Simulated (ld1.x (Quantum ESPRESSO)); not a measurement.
# Pseudopotential generation for antimony: TM, LDA (PW92), part 2 of 2

Aim: build the potential from the settings below, then test how well it stands in for the atom: other configurations, scattering, ghost states and the plane-wave cutoff that it needs.

ld1.x (Quantum ESPRESSO) 7.5; LDA (PW92), scalar-relativistic. Earlier steps stand in the parts before.

**3. Configuration tests**

Sb.test.in reads:

```
 &input
   title='Sb', zed=51., rel=1, dft='PW', iswitch=2,
   config='[Kr] 4d10 5s2 5p3 5d-2'
 /
 &test
   file_pseudo='Sb.UPF', nconf=10,
   configts(1)='5s2 5p3',
   configts(2)='5s2 5p2',
   configts(3)='5s2 5p1',
   configts(4)='5s2 5p0',
   configts(5)='5s1 5p3',
   configts(6)='5s1 5p4',
   configts(7)='5s2 5p2.5',
   configts(8)='5s1 5p0',
   configts(9)='5s2 5p3', lsdts(9)=1,
   configts(10)='5s2 5p2', lsdts(10)=1
 /
```

Started as:

```
$ ld1.x < Sb.test.in > Sb.test.out
```

Sb.test.out, the pseudopotential blocks:

```text
     ---------------------- Testing the pseudopotential ----------------------

     Sb
     scalar relativistic calculation

     atomic number is 51.00   valence charge is  5.00
     dft =PW   lsd =0 sic =0 latt =0  beta=0.20 tr2=1.0E-14
     mesh =1243 r(mesh) =  98.80758 xmin = -7.00 dx = 0.01250

     n l     nl             e AE (Ry)        e PS (Ry)    De AE-PS (Ry)
     1 0     5S   1( 2.00)       -0.96175       -0.96176        0.00001
     2 1     5P   1( 3.00)       -0.36695       -0.36695       -0.00000

     eps = 4.0E-17  iter =  4

     Etot =  -12951.934647 Ry,   -6475.967323 Ha, -176220.048155 eV
     Etotps =   -14.292051 Ry,      -7.146025 Ha,    -194.453259 eV

     Ekin =       3.267885 Ry,       1.633943 Ha,      44.461844 eV
     Encl =      -0.250045 Ry,      -0.125023 Ha,      -3.402038 eV
     Ehrt =       8.606375 Ry,       4.303188 Ha,     117.095698 eV
     Ecxc =      -6.377696 Ry,      -3.188848 Ha,     -86.772971 eV
     (Ecc =      -3.172398 Ry,      -1.586199 Ha,     -43.162671 eV)
     Epseu=     -19.538570 Ry,      -9.769285 Ha,    -265.835792 eV

     ---------------------- End of pseudopotential test ----------------------

     ---------------------- Testing the pseudopotential ----------------------

     Sb
     scalar relativistic calculation

     atomic number is 51.00   valence charge is  5.00
     dft =PW   lsd =0 sic =0 latt =0  beta=0.20 tr2=1.0E-14
     mesh =1243 r(mesh) =  98.80758 xmin = -7.00 dx = 0.01250

     n l     nl             e AE (Ry)        e PS (Ry)    De AE-PS (Ry)
     1 0     5S   1( 2.00)       -1.54004       -1.54159        0.00155
     2 1     5P   1( 2.00)       -0.89873       -0.89961        0.00087

     eps = 7.1E-18  iter =  7

     Etot =  -12951.308826 Ry,   -6475.654413 Ha, -176211.533425 eV
     Etotps =   -13.665769 Ry,      -6.832885 Ha,    -185.932265 eV
     dEtot_ae =       0.625821 Ry
     dEtot_ps =       0.626281 Ry,   Delta E=      -0.000460 Ry

     Ekin =       2.903787 Ry,       1.451893 Ha,      39.508034 eV
     Encl =       2.463372 Ry,       1.231686 Ha,      33.515885 eV
     Ehrt =       5.995130 Ry,       2.997565 Ha,      81.567898 eV
     Ecxc =      -5.891592 Ry,      -2.945796 Ha,     -80.159194 eV
     (Ecc =      -3.172398 Ry,      -1.586199 Ha,     -43.162671 eV)
     Epseu=     -19.136466 Ry,      -9.568233 Ha,    -260.364889 eV

     ---------------------- End of pseudopotential test ----------------------

     ---------------------- Testing the pseudopotential ----------------------

     Sb
     scalar relativistic calculation

     atomic number is 51.00   valence charge is  5.00
     dft =PW   lsd =0 sic =0 latt =0  beta=0.20 tr2=1.0E-14
     mesh =1243 r(mesh) =  98.80758 xmin = -7.00 dx = 0.01250

     n l     nl             e AE (Ry)        e PS (Ry)    De AE-PS (Ry)
     1 0     5S   1( 2.00)       -2.19149       -2.19737        0.00588  !
     2 1     5P   1( 1.00)       -1.49989       -1.50399        0.00409

     eps = 6.4E-15  iter =  6

     Etot =  -12950.114663 Ry,   -6475.057331 Ha, -176195.286008 eV
     Etotps =   -12.469098 Ry,      -6.234549 Ha,    -169.650717 eV
     dEtot_ae =       1.819984 Ry
     dEtot_ps =       1.822953 Ry,   Delta E=      -0.002969 Ry

     Ekin =       2.312498 Ry,       1.156249 Ha,      31.463132 eV
     Encl =       4.835037 Ry,       2.417519 Ha,      65.784036 eV
     Ehrt =       3.651289 Ry,       1.825645 Ha,      49.678324 eV
     Ecxc =      -5.326125 Ry,      -2.663062 Ha,     -72.465616 eV
     (Ecc =      -3.172398 Ry,      -1.586199 Ha,     -43.162671 eV)
     Epseu=     -17.941798 Ry,      -8.970899 Ha,    -244.110593 eV

     ---------------------- End of pseudopotential test ----------------------

     ---------------------- Testing the pseudopotential ----------------------

     Sb
     scalar relativistic calculation

     atomic number is 51.00   valence charge is  5.00
     dft =PW   lsd =0 sic =0 latt =0  beta=0.20 tr2=1.0E-14
     mesh =1243 r(mesh) =  98.80758 xmin = -7.00 dx = 0.01250

     n l     nl             e AE (Ry)        e PS (Ry)    De AE-PS (Ry)
     1 0     5S   1( 2.00)       -2.89550       -2.91031        0.01481  !
     2 1     5P   1( 0.00)       -2.15025       -2.16209        0.01184  !

     eps = 4.5E-15  iter =  4

     Etot =  -12948.293384 Ry,   -6474.146692 Ha, -176170.506251 eV
     Etotps =   -10.639892 Ry,      -5.319946 Ha,    -144.763104 eV
     dEtot_ae =       3.641263 Ry
     dEtot_ps =       3.652159 Ry,   Delta E=      -0.010896 Ry

     Ekin =       1.499901 Ry,       0.749950 Ha,      20.407188 eV
     Encl =       6.488304 Ry,       3.244152 Ha,      88.277868 eV
     Ehrt =       1.780262 Ry,       0.890131 Ha,      24.221693 eV
     Ecxc =      -4.711308 Ry,      -2.355654 Ha,     -64.100610 eV
     (Ecc =      -3.172398 Ry,      -1.586199 Ha,     -43.162671 eV)
     Epseu=     -15.697050 Ry,      -7.848525 Ha,    -213.569243 eV

     ---------------------- End of pseudopotential test ----------------------

     ---------------------- Testing the pseudopotential ----------------------

     Sb
     scalar relativistic calculation

     atomic number is 51.00   valence charge is  5.00
     dft =PW   lsd =0 sic =0 latt =0  beta=0.20 tr2=1.0E-14
     mesh =1243 r(mesh) =  98.80758 xmin = -7.00 dx = 0.01250

     n l     nl             e AE (Ry)        e PS (Ry)    De AE-PS (Ry)
     1 0     5S   1( 1.00)       -1.60112       -1.60415        0.00303
     2 1     5P   1( 3.00)       -0.94581       -0.94752        0.00171

     eps = 1.7E-17  iter =  7

     Etot =  -12950.660499 Ry,   -6475.330249 Ha, -176202.712483 eV
     Etotps =   -13.016397 Ry,      -6.508198 Ha,    -177.097098 eV
     dEtot_ae =       1.274148 Ry
     dEtot_ps =       1.275654 Ry,   Delta E=      -0.001506 Ry

     Ekin =       3.190629 Ry,       1.595315 Ha,      43.410722 eV
     Encl =      -0.006896 Ry,      -0.003448 Ha,      -0.093831 eV
     Ehrt =       5.780764 Ry,       2.890382 Ha,      78.651306 eV
     Ecxc =      -5.769575 Ry,      -2.884788 Ha,     -78.499072 eV
     (Ecc =      -3.172398 Ry,      -1.586199 Ha,     -43.162671 eV)
     Epseu=     -16.211318 Ry,      -8.105659 Ha,    -220.566223 eV

     ---------------------- End of pseudopotential test ----------------------

     ---------------------- Testing the pseudopotential ----------------------

     Sb
     scalar relativistic calculation

     atomic number is 51.00   valence charge is  5.00
     dft =PW   lsd =0 sic =0 latt =0  beta=0.20 tr2=1.0E-14
     mesh =1243 r(mesh) =  98.80758 xmin = -7.00 dx = 0.01250

     n l     nl             e AE (Ry)        e PS (Ry)    De AE-PS (Ry)
     1 0     5S   1( 1.00)       -1.02084       -1.02197        0.00113
     2 1     5P   1( 4.00)       -0.40867       -0.40906        0.00039

     eps = 1.2E-15  iter =  7

     Etot =  -12951.331077 Ry,   -6475.665538 Ha, -176211.836166 eV
     Etotps =   -13.688057 Ry,      -6.844028 Ha,    -186.235500 eV
     dEtot_ae =       0.603570 Ry
     dEtot_ps =       0.603994 Ry,   Delta E=      -0.000424 Ry

     Ekin =       3.541836 Ry,       1.770918 Ha,      48.189128 eV
     Encl =      -2.564971 Ry,      -1.282486 Ha,     -34.898213 eV
     Ehrt =       8.368558 Ry,       4.184279 Ha,     113.860026 eV
     Ecxc =      -6.263215 Ry,      -3.131607 Ha,     -85.215376 eV
     (Ecc =      -3.172398 Ry,      -1.586199 Ha,     -43.162671 eV)
     Epseu=     -16.770264 Ry,      -8.385132 Ha,    -228.171065 eV

     ---------------------- End of pseudopotential test ----------------------

     ---------------------- Testing the pseudopotential ----------------------

     Sb
     scalar relativistic calculation

     atomic number is 51.00   valence charge is  5.00
     dft =PW   lsd =0 sic =0 latt =0  beta=0.20 tr2=1.0E-14
     mesh =1243 r(mesh) =  98.80758 xmin = -7.00 dx = 0.01250

     n l     nl             e AE (Ry)        e PS (Ry)    De AE-PS (Ry)
     1 0     5S   1( 2.00)       -1.23998       -1.24050        0.00052
     2 1     5P   1( 2.50)       -0.62256       -0.62280        0.00024

     eps = 1.9E-16  iter =  7

     Etot =  -12951.688274 Ry,   -6475.844137 Ha, -176216.696077 eV
     Etotps =   -14.045574 Ry,      -7.022787 Ha,    -191.099776 eV
     dEtot_ae =       0.246373 Ry
     dEtot_ps =       0.246476 Ry,   Delta E=      -0.000103 Ry

     Ekin =       3.114805 Ry,       1.557402 Ha,      42.379075 eV
     Encl =       1.122139 Ry,       0.561069 Ha,      15.267475 eV
     Ehrt =       7.284323 Ry,       3.642161 Ha,      99.108260 eV
     Ecxc =      -6.146994 Ry,      -3.073497 Ha,     -83.634112 eV
     (Ecc =      -3.172398 Ry,      -1.586199 Ha,     -43.162671 eV)
     Epseu=     -19.419847 Ry,      -9.709923 Ha,    -264.220474 eV

     ---------------------- End of pseudopotential test ----------------------

     ---------------------- Testing the pseudopotential ----------------------

     Sb
     scalar relativistic calculation

     atomic number is 51.00   valence charge is  5.00
     dft =PW   lsd =0 sic =0 latt =0  beta=0.20 tr2=1.0E-14
     mesh =1243 r(mesh) =  98.80758 xmin = -7.00 dx = 0.01250

     n l     nl             e AE (Ry)        e PS (Ry)    De AE-PS (Ry)
     1 0     5S   1( 1.00)       -3.69783       -3.72922        0.03139  !
     2 1     5P   1( 0.00)       -2.89028       -2.91841        0.02813  !

     eps = 1.9E-15  iter =  4

     Etot =  -12944.999662 Ry,   -6472.499831 Ha, -176125.692882 eV
     Etotps =    -7.322999 Ry,      -3.661499 Ha,     -99.634473 eV
     dEtot_ae =       6.934985 Ry
     dEtot_ps =       6.969052 Ry,   Delta E=      -0.034068 Ry

     Ekin =       0.826975 Ry,       0.413488 Ha,      11.251575 eV
     Encl =       4.065804 Ry,       2.032902 Ha,      55.318077 eV
     Ehrt =       0.461379 Ry,       0.230689 Ha,       6.277377 eV
     Ecxc =      -3.939976 Ry,      -1.969988 Ha,     -53.606100 eV
     (Ecc =      -3.172398 Ry,      -1.586199 Ha,     -43.162671 eV)
     Epseu=      -8.737181 Ry,      -4.368590 Ha,    -118.875401 eV

     ---------------------- End of pseudopotential test ----------------------

     ---------------------- Testing the pseudopotential ----------------------

     Sb
     scalar relativistic calculation

     atomic number is 51.00   valence charge is  5.00
     dft =PW   lsd =1 sic =0 latt =0  beta=0.20 tr2=1.0E-14
     mesh =1243 r(mesh) =  98.80758 xmin = -7.00 dx = 0.01250

     n l     nl             e AE (Ry)        e PS (Ry)    De AE-PS (Ry)
     1 0     5S   1( 1.00)       -0.99905       -1.00030        0.00124
     2 1     5P   1( 3.00)       -0.40573       -0.40592        0.00018
     1 0     5S   2( 1.00)       -0.88407       -0.88232       -0.00174
     2 1     5P   2( 0.00)       -0.28995       -0.28947       -0.00048

     eps = 4.9E-16  iter =  8

     Etot =  -12952.020027 Ry,   -6476.010014 Ha, -176221.209816 eV
     Etotps =   -14.378005 Ry,      -7.189002 Ha,    -195.622720 eV
     dEtot_ae =      -0.085381 Ry
     dEtot_ps =      -0.085954 Ry,   Delta E=       0.000573 Ry

     Ekin =       3.308772 Ry,       1.654386 Ha,      45.018140 eV
     Encl =      -0.275112 Ry,      -0.137556 Ha,      -3.743083 eV
     Ehrt =       8.665527 Ry,       4.332763 Ha,     117.900497 eV
     Ecxc =      -6.484365 Ry,      -3.242183 Ha,     -88.224281 eV
     (Ecc =      -3.172398 Ry,      -1.586199 Ha,     -43.162671 eV)
     Epseu=     -19.592827 Ry,      -9.796414 Ha,    -266.573994 eV

     ---------------------- End of pseudopotential test ----------------------

     ---------------------- Testing the pseudopotential ----------------------

     Sb
     scalar relativistic calculation

     atomic number is 51.00   valence charge is  5.00
     dft =PW   lsd =1 sic =0 latt =0  beta=0.20 tr2=1.0E-14
     mesh =1243 r(mesh) =  98.80758 xmin = -7.00 dx = 0.01250

     n l     nl             e AE (Ry)        e PS (Ry)    De AE-PS (Ry)
     1 0     5S   1( 1.00)       -1.57594       -1.57872        0.00278
     2 1     5P   1( 2.00)       -0.93598       -0.93715        0.00117
     1 0     5S   2( 1.00)       -1.48515       -1.48545        0.00030
     2 1     5P   2( 0.00)       -0.84160       -0.84223        0.00063

     eps = 4.3E-16  iter =  9

     Etot =  -12951.355311 Ry,   -6475.677656 Ha, -176212.165891 eV
     Etotps =   -13.712554 Ry,      -6.856277 Ha,    -186.568806 eV
     dEtot_ae =       0.579336 Ry
     dEtot_ps =       0.579497 Ry,   Delta E=      -0.000161 Ry

     Ekin =       2.922588 Ry,       1.461294 Ha,      39.763833 eV
     Encl =       2.462952 Ry,       1.231476 Ha,      33.510165 eV
     Ehrt =       6.012566 Ry,       3.006283 Ha,      81.805128 eV
     Ecxc =      -5.946130 Ry,      -2.973065 Ha,     -80.901225 eV
     (Ecc =      -3.172398 Ry,      -1.586199 Ha,     -43.162671 eV)
     Epseu=     -19.164530 Ry,      -9.582265 Ha,    -260.746707 eV

     ---------------------- End of pseudopotential test ----------------------
```

Energies count from the reference configuration 5s2 5p3; the error is all-electron less pseudo. Spin-polarised rows fill open shells by Hund's rule and count from the unpolarised reference.

```csv
valence configuration,charge,ΔE all-electron (eV),error AE − PS (meV)
5s2 5p2,+1,8.515,-6.3
5s2 5p1,+2,24.762,-40
5s2 5p0,+3,49.542,-148
5s1 5p3,+1,17.336,-20
5s1 5p4,0,8.212,-5.8
5s2 5p2.5,+0.5,3.352,-1.4
5s1 5p0,+4,94.355,-464
5s2 5p3 (spin-polarised),0,-1.162,+7.8
5s2 5p2 (spin-polarised),+1,7.882,-2.2
```

**4. Logarithmic derivatives**

Taken from the files of the generation run. The phase is arctan(r·u′/u) with u = r·R, unwrapped, with energies in Ry. A pole is an energy at which the radial function vanishes at the test radius. The pseudo phase is shifted by a multiple of π to meet the all-electron one at the reference energy. Levels narrower than the energy grid can be missing from the poles. The last column is the largest difference on the grid between −1 and +1 Ry.

| channel | radius (bohr) | reference (Ry) | poles AE | poles PS | window around the reference with phases within 0.05 rad (Ry) | largest difference near zero (rad) |
| --- | --- | --- | --- | --- | --- | --- |
| s | 2.04 | -0.96 | 2.79 | 2.75, 4.24 | below 3.6 | 0.001 |
| p | 2.04 | -0.37 | 4.67 | 4.39 | the whole range | 0.014 |
| d | 2.04 | 0.05 | -2.18 | 0.07 | -0.8 to 0.1 | 3.136 |

Phases (rad) along the scan:

```tsv
E (Ry)	d AE	d PS	p AE	p PS
-3.00	0.982	-1.811	1.232	1.224
-2.52	-1.094	-1.822	1.189	1.183
-2.04	-1.634	-1.835	1.131	1.126
-1.56	-1.739	-1.850	1.046	1.042
-1.08	-1.798	-1.867	0.911	0.909
-0.60	-1.847	-1.886	0.675	0.675
-0.12	-1.898	-1.909	0.242	0.241
0.36	-1.961	-5.078	-0.375	-0.383
0.84	-2.046	-5.110	-0.856	-0.870
1.32	-2.175	-5.150	-1.122	-1.137
1.80	-2.389	-5.200	-1.273	-1.288
2.28	-2.776	-5.265	-1.367	-1.381
2.76	-3.365	-5.349	-1.431	-1.445
3.24	-3.883	-5.463	-1.478	-1.493
3.72	-4.184	-5.621	-1.515	-1.530
4.20	-4.354	-5.840	-1.545	-1.560
4.68	-4.458	-6.127	-1.571	-1.586
```

**5. Plane-wave convergence, by spherical Bessel functions**

A separate test, outside the generator: the pseudo-atom's Hamiltonian at the reference potential is diagonalised in spherical Bessel functions j_l(qr) that vanish at 20 bohr, with q² up to the cutoff.

All-electron valence levels (Ry): 5s -0.9617, 5p -0.3669. The lowest levels of each channel (Ry) by cutoff; the last column sums, over occupied levels, occupation times the distance from the level at 400 Ry. A positive value at high cutoff is not a bound level.

```tsv
cutoff (Ry)	s #1	s #2	p #1	p #2	d #1	f #1	Σ f·Δε (mRy)
8	-0.9315	-0.0316	-0.3507	0.0273	0.0543	0.1109	111.0
15	-7.9372	-0.8966	-0.3533	0.0271	0.0536	0.1109	173.1
25	-32.0839	-0.9577	-0.3623	0.0266	0.0534	0.1109	23.9
30	-40.5893	-0.9612	-0.3654	0.0263	0.0533	0.1109	7.4
40	-53.1628	-0.9618	-0.3677	0.0261	0.0532	0.1109	2.1
55	-63.2403	-0.9621	-7.2774	-0.3669	0.0531	0.1109	1.2
60	-65.4062	-0.9622	-11.3640	-0.3671	0.0531	0.1109	0.5
80	-70.5281	-0.9622	-24.9237	-0.3671	0.0531	0.1109	0.3
400	-73.4894	-0.9622	-38.6502	-0.3672	0.0530	0.1109	0.0
```

The sum stays within 10 mRy from 30 Ry and within 1 mRy from 60 Ry. The sum leaves out empty levels, which can need more. Ghost test: ghost states, bound below the all-electron valence or empty levels of the same l: s at -999.9 eV, p at -525.9 eV.

**6. Summary of results**

The summary covers parts 1 to 2.

| quantity | value |
| --- | --- |
| cutoffs for 10 and 1 mRy, occupied levels | 30 Ry and 60 Ry |
| bound ghosts | s at -999.87 eV, p at -525.86 eV |
| largest test error (AE − PS), unpolarised tests | -464 meV, for 5s1 5p0 |
| largest phase difference near zero energy, channels read | 3.136 rad |

What this shows: A bound ghost (s, p) makes it unfit for use: electrons can fall into a state that the atom doesn't have. By total energies transferability is poor: the largest error is 464 meV on 94.4 eV, for 5s1 5p0. That test lies far up in energy; among those under 40 eV, nearer to bonding, the largest error is 40 meV. By its cutoff, 30 Ry for the looser tolerance, it is soft on the atom at that tolerance. The slowest occupied level is 5p: taken alone it needs 55 Ry to come within 1 mRy, against 35 Ry for 5s. Of the channels read, d scatters worst near zero energy, by up to 3.14 rad. A step near π is an extra or missing state, not a misfit of shape. At positive energy that is a spurious or a displaced resonance.

Time and hardware: the run behind this took 1.8 s on one thread of Arm Neoverse V1. The machine was shared with other jobs, which can slow a run.
